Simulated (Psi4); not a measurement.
# InHCl (SMILES [Cl][InH]) at UPBE/def2-TZVP (core potential, sweep point 5)

Aim: the vertical ionisation energy of InHCl at UPBE/def2-TZVP (core potential, sweep point 5), from 2 runs. 

The calculation is run with Psi4 1.11.

4 further runs of the same task are left out: 4 set aside as unsound or not needed.

## 1. The structure to begin with

InHCl has 3 atoms, charge 0, and is taken as a doublet. SMILES: `[Cl][InH]`. Geometry: relaxed at PBE0-D4/def2-TZVP.

Bond lengths: Cl1–In2 2.365 Å, In2–H3 1.773 Å. Angles: Cl1–In2–H3 115.3°.

## 2. A single-point energy at UPBE/def2-TZVP (core potential, sweep point 5)

job.dat

```
memory 1600 MB

molecule molecule1 {
  0 2
  Cl    -1.649800     0.396800    -0.867400
  In     0.409500     0.542400     0.286100
  H      1.229400    -1.003900     0.568100
  symmetry c1
}

set basis def2-TZVP
set reference uks
set puream true
set scf_type pk
set dft_radial_points 75
set dft_spherical_points 302
set maxiter 100

e_tot, wfn = energy("pbe", return_wfn=True)
```

Run with:

```
psi4 -n 1 job.dat job.out
```

job.out:

```text
[...]
    !!!  WARNING: ECP capability is in beta. Please check occupations closely.  !!!
[...]
  Running in c1 symmetry.
[...]
  Nuclear repulsion =   88.717601164286492
[...]
  Multiplicity = 2
[...]
  Nalpha       = 20
  Nbeta        = 19
[...]
    Number of basis functions: 93
[...]
   @UKS iter   1:  -650.58627689708464   -6.99835e-01   7.27677e-03 ADIIS/DIIS
[...]
   @UKS iter  10:  -650.77793415343103   -7.87679e-09   2.67680e-07 DIIS
[...]
   @S^2 Observed:                7.537172805E-01
[...]
    Orbital Energies [Eh]
    ---------------------
    Alpha Occupied:
       1A   -100.629641     2A     -9.143756     3A     -6.963763
       4A     -6.959057     5A     -6.958516     6A     -4.500487
       7A     -2.945844     8A     -2.939463     9A     -2.936705
      10A     -0.737225    11A     -0.710584    12A     -0.708099
      13A     -0.706026    14A     -0.703753    15A     -0.680173
      16A     -0.390398    17A     -0.301984    18A     -0.271868
      19A     -0.269059    20A     -0.194950
    Alpha Virtual:
      21A     -0.101872    22A     -0.036172    23A      0.015790
      24A      0.046933    25A      0.057058    26A      0.072995
[...]
  @UKS Final Energy:  -650.77793415343103
   => Energetics <=
    Nuclear Repulsion Energy =             88.7176011642864921
    One-Electron Energy =               -1148.1985524855895164
    Two-Electron Energy =                 453.8352982987163386
    DFT Exchange-Correlation Energy =     -45.1322811308442837
    Empirical Dispersion Energy =           0.0000000000000000
    VV10 Nonlocal Energy =                  0.0000000000000000
    Total Energy =                       -650.7779341534310333
[...]
 Multipole Moments:
 ------------------------------------------------------------------------------------
     Multipole            Electronic (a.u.)      Nuclear  (a.u.)        Total (a.u.)
 ------------------------------------------------------------------------------------
 L = 1.  Multiply by 2.5417464519 to convert [e a0] to [Debye]
 Dipole X            :         35.3242412          -34.3160511            1.0081901
 Dipole Y            :          4.5508596           -4.3716373            0.1792223
 Dipole Z            :          0.0000009            0.0000000            0.0000009
 Magnitude           :                                                    1.0239961
[...]
```

Run time: 6.3 s. Hardware: 1 thread of Intel Xeon 6975P-C (Granite Rapids), shared host; peak memory 0.51 GiB.

## 3. The singlet cation, same level

job.dat

```
memory 1600 MB

molecule mol {
  1 1
  Cl    -1.649800     0.396800    -0.867400
  In     0.409500     0.542400     0.286100
  H      1.229400    -1.003900     0.568100
  symmetry c1
}

set {
  basis def2-TZVP
  puream true
  scf_type pk
  dft_radial_points 75
  dft_spherical_points 302
}

e, wfn = energy('pbe', return_wfn=True)
print_variables()
```

Run with:

```
psi4 -n 1 job.dat job.out
```

job.out:

```text
[...]
    !!!  WARNING: ECP capability is in beta. Please check occupations closely.  !!!
[...]
  Running in c1 symmetry.
[...]
  Nuclear repulsion =   88.717601164286492
[...]
  Multiplicity = 1
[...]
  Nalpha       = 19
  Nbeta        = 19
[...]
    Number of basis functions: 93
[...]
   @RKS iter   1:  -650.35969535862228   -4.73253e-01   6.17074e-03 ADIIS/DIIS
[...]
   @RKS iter   9:  -650.47180539337705   -3.92331e-08   7.41908e-07 DIIS
[...]
    Orbital Energies [Eh]
    ---------------------
    Doubly Occupied:
       1A   -100.870513     2A     -9.382010     3A     -7.204601
       4A     -7.195992     5A     -7.195887     6A     -4.773483
       7A     -3.217396     8A     -3.215338     9A     -3.208048
      10A     -0.990620    11A     -0.981371    12A     -0.979533
      13A     -0.975463    14A     -0.974122    15A     -0.921028
      16A     -0.625425    17A     -0.529160    18A     -0.487401
      19A     -0.486601
[...]
  @RKS Final Energy:  -650.47180539337705
   => Energetics <=
    Nuclear Repulsion Energy =             88.7176011642864921
    One-Electron Energy =               -1138.3925301540230066
    Two-Electron Energy =                 444.0520351734419364
    DFT Exchange-Correlation Energy =     -44.8489115770823688
    Empirical Dispersion Energy =           0.0000000000000000
    VV10 Nonlocal Energy =                  0.0000000000000000
    Total Energy =                       -650.4718053933770534
[...]
 Multipole Moments:
 ------------------------------------------------------------------------------------
     Multipole            Electronic (a.u.)      Nuclear  (a.u.)        Total (a.u.)
 ------------------------------------------------------------------------------------
 L = 1.  Multiply by 2.5417464519 to convert [e a0] to [Debye]
 Dipole X            :         35.6947424          -34.3160511            1.3786913
 Dipole Y            :          4.5882831           -4.3716373            0.2166458
 Dipole Z            :          0.0000015            0.0000000            0.0000015
 Magnitude           :                                                    1.3956092
[...]
```

It took 5.4 s on 1 thread of Intel Xeon 6975P-C (Granite Rapids), shared host; peak memory 0.51 GiB.

## 4. Summary of results

Level: UPBE/def2-TZVP (core potential, sweep point 5).

```
                                          quantity          value
                       doublet InHCl: total energy  -650.77793 Eh
                      doublet InHCl: dipole moment         2.60 D
 doublet InHCl: HOMO energy (highest over α and β)       -5.30 eV
  doublet InHCl: LUMO energy (lowest over α and β)       -4.27 eV
                               doublet InHCl: ⟨S²⟩          0.754
                      singlet cation: total energy  -650.47181 Eh
                       singlet cation: HOMO energy      -13.24 eV
                       singlet cation: LUMO energy      -11.35 eV
                     singlet cation: HOMO–LUMO gap        1.89 eV
vertical ionisation energy (to the singlet cation)       8.330 eV
```

**Reading.** Removing an electron at fixed nuclei costs 8.33 eV (192 kcal/mol). Only the singlet of the ionised species was computed; a triplet could lie lower.
